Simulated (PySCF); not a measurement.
# C2H6Cl2Si: core binding energies at several levels of theory

Aim: compute the core binding energies of C2H6Cl2Si (`ClC[SiH2]CCl`) at several levels, and see how far they spread and what each costs.

The runs use PySCF 2.14.0, with density-fitted response routines of our own; the level of theory stands in each step. All values are computed, except where a source is named. Atoms are numbered from 0 throughout.

### 1 Starting geometry

11 atoms, charge 0, multiplicity 1; geometry from: GFN2-xTB. The atoms were then displaced at random by about 0.01 Å, so the start is not that level's minimum.

Bonds of the start (Å): Cl0–C1 1.81, C1–Si2 1.91, Si2–C3 1.96, C3–Cl4 1.76, C1–H5 1.09, C1–H6 1.07, Si2–H7 1.47, Si2–H8 1.43, C3–H9 1.10, C3–H10 1.09.

### 2 Geometry optimisation at PBE0-D3(BJ)/def2-SVP

The job: settings as JSON, then the geometry in Å.

```
{"job": {"xc": "PBE0", "basis": "def2-SVP", "d3": "d3bj", "grid": 1, "shake": 0.01, "kind": "geom"}, "charge": 0, "multiplicity": 1}
Cl    -1.364300    -2.092800     0.014740
C     -1.558710    -0.332090     0.379010
Si    -0.163330     0.617680    -0.507410
C      1.539580    -0.085740     0.148410
Cl     2.843090     0.807990    -0.620690
H     -1.534820    -0.231040     1.461880
H     -2.527710    -0.030680     0.032360
H     -0.235850     2.041240    -0.145990
H     -0.231020     0.396240    -1.919540
H      1.628450     0.021650     1.237410
H      1.642720    -1.138280    -0.095850
```

On the command line:

```sh
> OMP_NUM_THREADS=1 python probes_run.py task.json out
```

This one command runs all jobs of the session in turn.

The program printed:

```text
step   0  E = -1288.75890906  max force = 0.034236
step   1  E = -1288.76225394  max force = 0.006201
step   2  E = -1288.76289445  max force = 0.003162
step   3  E = -1288.76300212  max force = 0.001274
step   4  E = -1288.76303123  max force = 0.000739
step   5  E = -1288.76305310  max force = 0.000522
step   6  E = -1288.76306431  max force = 0.000649
step   7  E = -1288.76307731  max force = 0.000663
step   8  E = -1288.76308668  max force = 0.000497
step   9  E = -1288.76309093  max force = 0.000150
optimisation converged
```

Wall time 47 s (1 thread of Arm Neoverse V1, shared host); peak memory 0.46 GiB.

Along the way:

```csv
step,energy from step 0 (eV),largest force component (eV/Å)
0,0.0000,1.7605
1,-0.0910,0.3189
2,-0.1084,0.1626
3,-0.1114,0.0655
4,-0.1122,0.0380
5,-0.1128,0.0268
6,-0.1131,0.0334
7,-0.1134,0.0341
8,-0.1137,0.0256
9,-0.1138,0.0077
```

Distances of close pairs at the start and the end, largest changes first:

```csv
bond,before (Å),after (Å),change (Å)
Si2–C3,1.956,1.889,-0.067
Si2–H8,1.431,1.489,+0.058
C3–Cl4,1.758,1.791,+0.033
C1–H6,1.072,1.100,+0.027
Si2–H7,1.471,1.494,+0.023
Cl0–C1,1.808,1.794,-0.014
C3–H10,1.085,1.099,+0.014
C1–H5,1.088,1.100,+0.012
```

The final coordinates are the input of the step that follows.

```csv
at the end point,value
point group (found at 0.08 Å tolerance),C1
"rotational constants (GHz, main isotopes)","5.720, 0.938, 0.844"
dipole moment (D),2.02
```

### 3 Core-electron binding energies: SCAN, X2C

The job: settings as JSON, then the geometry in Å.

```
{"job": {"kind": "xps"}, "charge": 0, "multiplicity": 1}
Cl    -1.718762    -1.781598     0.010976
C     -1.571596    -0.022263     0.332025
Si     0.016969     0.632735    -0.467998
C      1.481751    -0.365621     0.183544
Cl     2.991732     0.237852    -0.566113
H     -1.569611     0.119511     1.423132
H     -2.469669     0.470300    -0.068547
H      0.185460     2.071649    -0.104461
H     -0.071865     0.482564    -1.947100
H      1.584743    -0.277160     1.275203
H      1.372682    -1.431383    -0.062238
```

Method: delta-SCF UKS SCAN, pcX-2 on the ionised atom, pcseg-1 elsewhere, spin-free X2C.

The program printed:

```text
ground state, core basis on atom 0 (Cl), 154 functions
  cycle   1  E = -1292.97508039  |g| = 3.16e-01
  cycle   2  E = -1292.97809270  |g| = 2.95e-01
  cycle   3  E = -1293.00043428  |g| = 5.33e-02
  cycle   4  E = -1293.00091213  |g| = 3.13e-02
  cycle   5  E = -1293.00118187  |g| = 6.27e-03
  cycle   6  E = -1293.00118790  |g| = 1.64e-03
  cycle   7  E = -1293.00119108  |g| = 5.24e-04
  cycle   8  E = -1293.00118820  |g| = 2.01e-04
  E(ground) = -1293.02882973 Eh
hole in Cl 1s of atom 0
  cycle   1  E = -1187.79562723  |g| = 5.47e+00
  cycle   2  E = -1186.75871480  |g| = 2.46e+00
  cycle   3  E = -1180.42873318  |g| = 2.93e+00
  cycle   4  E = -1188.86269892  |g| = 5.45e-01
  cycle   5  E = -1188.88054544  |g| = 5.45e-01
  cycle   6  E = -1189.03440202  |g| = 6.38e-02
  cycle   7  E = -1189.03650520  |g| = 3.51e-02
  cycle   8  E = -1189.03715639  |g| = 1.33e-02
  cycle   9  E = -1189.03723818  |g| = 4.43e-03
  cycle  10  E = -1189.03725043  |g| = 9.05e-04
  cycle  11  E = -1189.03724757  |g| = 2.46e-04
  E(ion) = -1189.07181524 Eh   <S^2> = 0.7525   hole on atom = 1.000   binding energy = 2828.814 eV
hole in Cl 2p of atom 0
  cycle   1  E = -1284.93099766  |g| = 1.70e+00
  cycle   2  E = -1283.40168923  |g| = 1.69e+00
  cycle   3  E = -1284.45676484  |g| = 1.14e+00
  cycle   4  E = -1285.33509388  |g| = 2.87e-01
  cycle   5  E = -1285.37333205  |g| = 1.88e-01
  cycle   6  E = -1285.39155074  |g| = 5.49e-02
  cycle   7  E = -1285.39281936  |g| = 3.41e-02
  cycle   8  E = -1285.39345339  |g| = 6.78e-03
  cycle   9  E = -1285.39348024  |g| = 1.07e-03
  cycle  10  E = -1285.39347960  |g| = 3.60e-04
  E(ion) = -1285.42854808 Eh   <S^2> = 0.7517   hole on atom = 1.001   binding energy = 206.814 eV
  2p3/2 = 206.213 eV   2p1/2 = 207.868 eV
ground state, core basis on atom 1 (C), 143 functions
  cycle   1  E = -1292.81914822  |g| = 5.62e-02
  cycle   2  E = -1292.81915498  |g| = 1.09e-02
  cycle   3  E = -1292.81914848  |g| = 1.16e-02
  cycle   4  E = -1292.81919269  |g| = 2.11e-03
  cycle   5  E = -1292.81919320  |g| = 2.83e-04
  E(ground) = -1292.85954575 Eh
hole in C 1s of atom 1
  cycle   1  E = -1281.51063265  |g| = 1.51e+00
  cycle   2  E = -1278.24927937  |g| = 2.55e+00
  cycle   3  E = -1281.38702779  |g| = 9.86e-01
  cycle   4  E = -1282.03795109  |g| = 3.21e-01
  cycle   5  E = -1282.06374966  |g| = 2.23e-01
  cycle   6  E = -1282.08883377  |g| = 4.72e-02
  cycle   7  E = -1282.08991241  |g| = 1.58e-02
  cycle   8  E = -1282.09005258  |g| = 5.82e-03
  cycle   9  E = -1282.09007870  |g| = 1.90e-03
  cycle  10  E = -1282.09008677  |g| = 8.64e-04
  cycle  11  E = -1282.09008815  |g| = 4.71e-04
  E(ion) = -1282.12585738 Eh   <S^2> = 0.7781   hole on atom = 1.000   binding energy = 292.079 eV
ground state, core basis on atom 2 (Si), 154 functions
  cycle   1  E = -1292.91147386  |g| = 2.87e-01
  cycle   2  E = -1292.91150034  |g| = 3.82e-02
  cycle   3  E = -1292.91137810  |g| = 3.56e-02
  cycle   4  E = -1292.91163501  |g| = 1.13e-02
  cycle   5  E = -1292.91167269  |g| = 1.12e-03
  cycle   6  E = -1292.91167250  |g| = 1.05e-04
  E(ground) = -1292.91138211 Eh
hole in Si 1s of atom 2
  cycle   1  E = -1223.96990368  |g| = 4.35e+00
  cycle   2  E = -1223.92783852  |g| = 2.20e+00
  cycle   3  E = -1224.60189666  |g| = 8.14e-01
  cycle   4  E = -1224.98192692  |g| = 2.92e-01
  cycle   5  E = -1225.02264194  |g| = 1.40e-01
  cycle   6  E = -1225.03288238  |g| = 3.48e-02
  cycle   7  E = -1225.03349868  |g| = 8.17e-03
  cycle   8  E = -1225.03353658  |g| = 2.47e-03
  cycle   9  E = -1225.03353927  |g| = 8.17e-04
  cycle  10  E = -1225.03354052  |g| = 2.94e-04
  E(ion) = -1225.03923622 Eh   <S^2> = 0.7524   hole on atom = 1.000   binding energy = 1846.895 eV
hole in Si 2p of atom 2
  cycle   1  E = -1288.62786791  |g| = 1.24e+00
  cycle   2  E = -1288.41995140  |g| = 1.16e+00
  cycle   3  E = -1288.90242435  |g| = 2.84e-01
  cycle   4  E = -1288.95019187  |g| = 1.05e-01
  cycle   5  E = -1288.95475352  |g| = 5.78e-02
  cycle   6  E = -1288.95662272  |g| = 7.65e-03
  cycle   7  E = -1288.95665307  |g| = 2.72e-03
  cycle   8  E = -1288.95665546  |g| = 5.99e-04
  cycle   9  E = -1288.95665548  |g| = 2.83e-04
  E(ion) = -1288.96585639 Eh   <S^2> = 0.7525   hole on atom = 1.002   binding energy = 107.363 eV
  2p3/2 = 107.147 eV   2p1/2 = 107.770 eV
```

It took 26 s on 1 thread of Arm Neoverse V1, shared host; peak memory 0.5 GiB.

The holes in one table. −ε is the ground-state orbital energy:

```csv
hole,stands for,environment,ΔSCF (eV; 2p as the shell's mean),−ε (eV),⟨S²⟩
Cl1s on Cl0,"Cl0, Cl4",chlorine bonded to C,2828.81,2763.7,0.753
Cl2p on Cl0,"Cl0, Cl4",chlorine bonded to C,206.76,193.5,0.752
C1s on C1,"C1, C3",sp3 CH2 bonded to Cl and Si,292.08,275.4,0.778
Si1s on Si2,Si2,"silicon bonded to 2 C, 2 H",1846.90,1793.8,0.752
Si2p on Si2,Si2,"silicon bonded to 2 C, 2 H",107.35,96.6,0.752
```

Each hole run stands for the others of its class of like atoms.

With the spin-orbit splitting: Cl0 2p3/2 206.21, 2p1/2 207.87 eV; Si2 2p3/2 107.15, 2p1/2 107.77 eV. The table gives each 2p level as the mean over the whole 2p shell (two parts 2p3/2, one part 2p1/2), which differs a little from the single hole in the log.

### 4 Core-electron binding energies: B3LYP, X2C

Same as in step 3 but for these lines:

```diff
@@ -1,2 +1,2 @@
-{"job": {"kind": "xps"}, "charge": 0, "multiplicity": 1}
+{"job": {"kind": "xps", "xc": "B3LYP"}, "charge": 0, "multiplicity": 1}
 Cl    -1.718762    -1.781598     0.010976
```

With the program's defaults for keys left out, this is: delta-SCF UKS B3LYP, pcX-2 on the ionised atom, pcseg-1 elsewhere, spin-free X2C.

The program printed:

```text
ground state, core basis on atom 0 (Cl), 154 functions
  cycle   1  E = -1292.99047270  |g| = 2.76e-01
  cycle   2  E = -1292.99586398  |g| = 2.56e-01
  cycle   3  E = -1293.01233909  |g| = 4.32e-02
  cycle   4  E = -1293.01265789  |g| = 2.22e-02
  cycle   5  E = -1293.01277903  |g| = 4.07e-03
  cycle   6  E = -1293.01278344  |g| = 7.71e-04
  cycle   7  E = -1293.01278361  |g| = 1.74e-04
  E(ground) = -1293.01266042 Eh
hole in Cl 1s of atom 0
  cycle   1  E = -1187.89803932  |g| = 5.52e+00
  cycle   2  E = -1186.90766323  |g| = 2.44e+00
  cycle   3  E = -1183.46489344  |g| = 2.51e+00
  cycle   4  E = -1189.03416916  |g| = 4.39e-01
  cycle   5  E = -1189.04491524  |g| = 4.39e-01
  cycle   6  E = -1189.14240794  |g| = 3.69e-02
  cycle   7  E = -1189.14323165  |g| = 1.67e-02
  cycle   8  E = -1189.14336917  |g| = 7.62e-03
  cycle   9  E = -1189.14339681  |g| = 1.63e-03
  cycle  10  E = -1189.14339870  |g| = 3.33e-04
  E(ion) = -1189.14335226 Eh   <S^2> = 0.7513   hole on atom = 1.000   binding energy = 2826.428 eV
hole in Cl 2p of atom 0
  cycle   1  E = -1284.96345090  |g| = 1.66e+00
  cycle   2  E = -1283.49815589  |g| = 1.67e+00
  cycle   3  E = -1284.85520079  |g| = 9.06e-01
  cycle   4  E = -1285.38072606  |g| = 2.41e-01
  cycle   5  E = -1285.41315483  |g| = 1.42e-01
  cycle   6  E = -1285.42359002  |g| = 2.69e-02
  cycle   7  E = -1285.42392490  |g| = 1.55e-02
  cycle   8  E = -1285.42404244  |g| = 5.12e-03
  cycle   9  E = -1285.42405650  |g| = 4.54e-04
  E(ion) = -1285.42399087 Eh   <S^2> = 0.7529   hole on atom = 1.001   binding energy = 206.498 eV
  2p3/2 = 205.782 eV   2p1/2 = 207.440 eV
ground state, core basis on atom 1 (C), 143 functions
  cycle   1  E = -1292.82844337  |g| = 4.20e-02
  cycle   2  E = -1292.82840059  |g| = 1.92e-02
  cycle   3  E = -1292.82840728  |g| = 1.83e-02
  cycle   4  E = -1292.82849352  |g| = 1.01e-03
  cycle   5  E = -1292.82849623  |g| = 1.28e-04
  E(ground) = -1292.82816154 Eh
hole in C 1s of atom 1
  cycle   1  E = -1281.52473757  |g| = 1.51e+00
  cycle   2  E = -1278.62075366  |g| = 2.43e+00
  cycle   3  E = -1281.81206796  |g| = 6.42e-01
  cycle   4  E = -1282.07165166  |g| = 2.31e-01
  cycle   5  E = -1282.09238019  |g| = 9.92e-02
  cycle   6  E = -1282.09723891  |g| = 2.54e-02
  cycle   7  E = -1282.09755802  |g| = 7.75e-03
  cycle   8  E = -1282.09759064  |g| = 2.52e-03
  cycle   9  E = -1282.09759549  |g| = 7.34e-04
  cycle  10  E = -1282.09759515  |g| = 3.37e-04
  E(ion) = -1282.09725625 Eh   <S^2> = 0.7633   hole on atom = 1.000   binding energy = 292.003 eV
ground state, core basis on atom 2 (Si), 154 functions
  cycle   1  E = -1292.89477356  |g| = 1.65e-01
  cycle   2  E = -1292.89485078  |g| = 3.87e-02
  cycle   3  E = -1292.89489535  |g| = 2.54e-02
  cycle   4  E = -1292.89500891  |g| = 7.64e-03
  cycle   5  E = -1292.89502449  |g| = 8.67e-04
  cycle   6  E = -1292.89502392  |g| = 7.58e-05
  E(ground) = -1292.89498853 Eh
hole in Si 1s of atom 2
  cycle   1  E = -1223.99169590  |g| = 4.39e+00
  cycle   2  E = -1224.24487015  |g| = 2.05e+00
  cycle   3  E = -1224.85043010  |g| = 6.26e-01
  cycle   4  E = -1225.04494810  |g| = 2.14e-01
  cycle   5  E = -1225.07068366  |g| = 7.33e-02
  cycle   6  E = -1225.07341011  |g| = 1.61e-02
  cycle   7  E = -1225.07354099  |g| = 3.77e-03
  cycle   8  E = -1225.07355006  |g| = 5.55e-04
  cycle   9  E = -1225.07354841  |g| = 2.31e-04
  E(ion) = -1225.07347164 Eh   <S^2> = 0.7519   hole on atom = 1.000   binding energy = 1845.517 eV
hole in Si 2p of atom 2
  cycle   1  E = -1288.61972014  |g| = 1.23e+00
  cycle   2  E = -1288.57680887  |g| = 1.03e+00
  cycle   3  E = -1288.92845300  |g| = 1.90e-01
  cycle   4  E = -1288.94880165  |g| = 7.09e-02
  cycle   5  E = -1288.95115403  |g| = 3.43e-02
  cycle   6  E = -1288.95177879  |g| = 4.12e-03
  cycle   7  E = -1288.95178801  |g| = 7.58e-04
  cycle   8  E = -1288.95178834  |g| = 3.08e-04
  E(ion) = -1288.95172911 Eh   <S^2> = 0.7524   hole on atom = 1.002   binding energy = 107.302 eV
  2p3/2 = 107.086 eV   2p1/2 = 107.704 eV
```

Wall time 34 s (1 thread of Arm Neoverse V1, shared host); peak memory 0.65 GiB.

The holes in one table. −ε is the ground-state orbital energy:

```csv
hole,stands for,environment,ΔSCF (eV; 2p as the shell's mean),−ε (eV),⟨S²⟩
Cl1s on Cl0,"Cl0, Cl4",chlorine bonded to C,2826.43,2772.2,0.751
Cl2p on Cl0,"Cl0, Cl4",chlorine bonded to C,206.33,196.3,0.753
C1s on C1,"C1, C3",sp3 CH2 bonded to Cl and Si,292.00,278.7,0.763
Si1s on Si2,Si2,"silicon bonded to 2 C, 2 H",1845.52,1803.3,0.752
Si2p on Si2,Si2,"silicon bonded to 2 C, 2 H",107.29,99.2,0.752
```

Each hole run stands for the others of its class of like atoms.

With the spin-orbit splitting: Cl0 2p3/2 205.78, 2p1/2 207.44 eV; Si2 2p3/2 107.09, 2p1/2 107.70 eV. The table gives each 2p level as the mean over the whole 2p shell (two parts 2p3/2, one part 2p1/2), which differs a little from the single hole in the log.

### 5 Core-electron binding energies: PBE0, X2C

Same as in step 4 but for these lines:

```diff
@@ -1,2 +1,2 @@
-{"job": {"kind": "xps", "xc": "B3LYP"}, "charge": 0, "multiplicity": 1}
+{"job": {"kind": "xps", "xc": "PBE0"}, "charge": 0, "multiplicity": 1}
 Cl    -1.718762    -1.781598     0.010976
```

With the program's defaults for keys left out, this is: delta-SCF UKS PBE0, pcX-2 on the ionised atom, pcseg-1 elsewhere, spin-free X2C.

The program printed:

```text
ground state, core basis on atom 0 (Cl), 154 functions
  cycle   1  E = -1292.40828342  |g| = 2.57e-01
  cycle   2  E = -1292.41272874  |g| = 2.42e-01
  cycle   3  E = -1292.42748163  |g| = 4.91e-02
  cycle   4  E = -1292.42798245  |g| = 2.01e-02
  cycle   5  E = -1292.42808367  |g| = 2.81e-03
  cycle   6  E = -1292.42808551  |g| = 7.00e-04
  cycle   7  E = -1292.42808750  |g| = 2.12e-04
  E(ground) = -1292.42818652 Eh
hole in Cl 1s of atom 0
  cycle   1  E = -1187.33487095  |g| = 5.51e+00
  cycle   2  E = -1186.45661741  |g| = 2.33e+00
  cycle   3  E = -1183.52829652  |g| = 2.28e+00
  cycle   4  E = -1188.49006918  |g| = 4.03e-01
  cycle   5  E = -1188.50998713  |g| = 3.71e-01
  cycle   6  E = -1188.58019184  |g| = 3.02e-02
  cycle   7  E = -1188.58071098  |g| = 1.28e-02
  cycle   8  E = -1188.58079946  |g| = 5.62e-03
  cycle   9  E = -1188.58081625  |g| = 1.46e-03
  cycle  10  E = -1188.58081680  |g| = 2.69e-04
  E(ion) = -1188.58098778 Eh   <S^2> = 0.7513   hole on atom = 1.000   binding energy = 2825.826 eV
hole in Cl 2p of atom 0
  cycle   1  E = -1284.38515250  |g| = 1.65e+00
  cycle   2  E = -1282.99952429  |g| = 1.59e+00
  cycle   3  E = -1284.32166450  |g| = 8.69e-01
  cycle   4  E = -1284.80231127  |g| = 2.39e-01
  cycle   5  E = -1284.83626199  |g| = 1.32e-01
  cycle   6  E = -1284.84547105  |g| = 2.34e-02
  cycle   7  E = -1284.84575830  |g| = 1.23e-02
  cycle   8  E = -1284.84583247  |g| = 4.13e-03
  cycle   9  E = -1284.84584203  |g| = 4.51e-04
  E(ion) = -1284.84599248 Eh   <S^2> = 0.7534   hole on atom = 1.001   binding energy = 206.322 eV
  2p3/2 = 205.611 eV   2p1/2 = 207.264 eV
ground state, core basis on atom 1 (C), 143 functions
  cycle   1  E = -1292.24361156  |g| = 5.88e-02
  cycle   2  E = -1292.24356442  |g| = 2.18e-02
  cycle   3  E = -1292.24356077  |g| = 2.23e-02
  cycle   4  E = -1292.24368870  |g| = 1.10e-03
  cycle   5  E = -1292.24369129  |g| = 1.21e-04
  E(ground) = -1292.24375308 Eh
hole in C 1s of atom 1
  cycle   1  E = -1280.95722346  |g| = 1.51e+00
  cycle   2  E = -1278.25697152  |g| = 2.32e+00
  cycle   3  E = -1281.25390423  |g| = 6.32e-01
  cycle   4  E = -1281.50897422  |g| = 2.05e-01
  cycle   5  E = -1281.52524894  |g| = 8.89e-02
  cycle   6  E = -1281.52933605  |g| = 2.23e-02
  cycle   7  E = -1281.52958019  |g| = 7.07e-03
  cycle   8  E = -1281.52960959  |g| = 2.44e-03
  cycle   9  E = -1281.52961463  |g| = 8.82e-04
  cycle  10  E = -1281.52961632  |g| = 3.31e-04
  E(ion) = -1281.52964919 Eh   <S^2> = 0.7680   hole on atom = 1.000   binding energy = 291.546 eV
ground state, core basis on atom 2 (Si), 154 functions
  cycle   1  E = -1292.30816976  |g| = 2.09e-01
  cycle   2  E = -1292.30820380  |g| = 3.24e-02
  cycle   3  E = -1292.30816882  |g| = 2.97e-02
  cycle   4  E = -1292.30836480  |g| = 6.02e-03
  cycle   5  E = -1292.30837275  |g| = 5.59e-04
  cycle   6  E = -1292.30837288  |g| = 5.49e-05
  E(ground) = -1292.30872092 Eh
hole in Si 1s of atom 2
  cycle   1  E = -1223.43636816  |g| = 4.39e+00
  cycle   2  E = -1223.82914393  |g| = 1.91e+00
  cycle   3  E = -1224.35429219  |g| = 5.41e-01
  cycle   4  E = -1224.49839014  |g| = 1.76e-01
  cycle   5  E = -1224.51627180  |g| = 5.33e-02
  cycle   6  E = -1224.51770357  |g| = 1.19e-02
  cycle   7  E = -1224.51777603  |g| = 2.51e-03
  cycle   8  E = -1224.51778070  |g| = 4.18e-04
  E(ion) = -1224.51808331 Eh   <S^2> = 0.7519   hole on atom = 1.000   binding energy = 1844.677 eV
hole in Si 2p of atom 2
  cycle   1  E = -1288.04625060  |g| = 1.23e+00
  cycle   2  E = -1288.06489538  |g| = 9.47e-01
  cycle   3  E = -1288.35905560  |g| = 1.69e-01
  cycle   4  E = -1288.37521208  |g| = 5.86e-02
  cycle   5  E = -1288.37684530  |g| = 2.78e-02
  cycle   6  E = -1288.37725298  |g| = 3.07e-03
  cycle   7  E = -1288.37726002  |g| = 7.43e-04
  cycle   8  E = -1288.37726055  |g| = 3.03e-04
  E(ion) = -1288.37757496 Eh   <S^2> = 0.7530   hole on atom = 1.002   binding energy = 106.972 eV
  2p3/2 = 106.757 eV   2p1/2 = 107.373 eV
```

Wall time 33 s (1 thread of Arm Neoverse V1, shared host); peak memory 0.57 GiB.

The holes in one table. −ε is the ground-state orbital energy:

```csv
hole,stands for,environment,ΔSCF (eV; 2p as the shell's mean),−ε (eV),⟨S²⟩
Cl1s on Cl0,"Cl0, Cl4",chlorine bonded to C,2825.83,2777.2,0.751
Cl2p on Cl0,"Cl0, Cl4",chlorine bonded to C,206.16,197.6,0.753
C1s on C1,"C1, C3",sp3 CH2 bonded to Cl and Si,291.55,280.1,0.768
Si1s on Si2,Si2,"silicon bonded to 2 C, 2 H",1844.68,1807.1,0.752
Si2p on Si2,Si2,"silicon bonded to 2 C, 2 H",106.96,100.0,0.753
```

Each hole run stands for the others of its class of like atoms.

With the spin-orbit splitting: Cl0 2p3/2 205.61, 2p1/2 207.26 eV; Si2 2p3/2 106.76, 2p1/2 107.37 eV. The table gives each 2p level as the mean over the whole 2p shell (two parts 2p3/2, one part 2p1/2), which differs a little from the single hole in the log.

(Continued in part 2 of 3.)
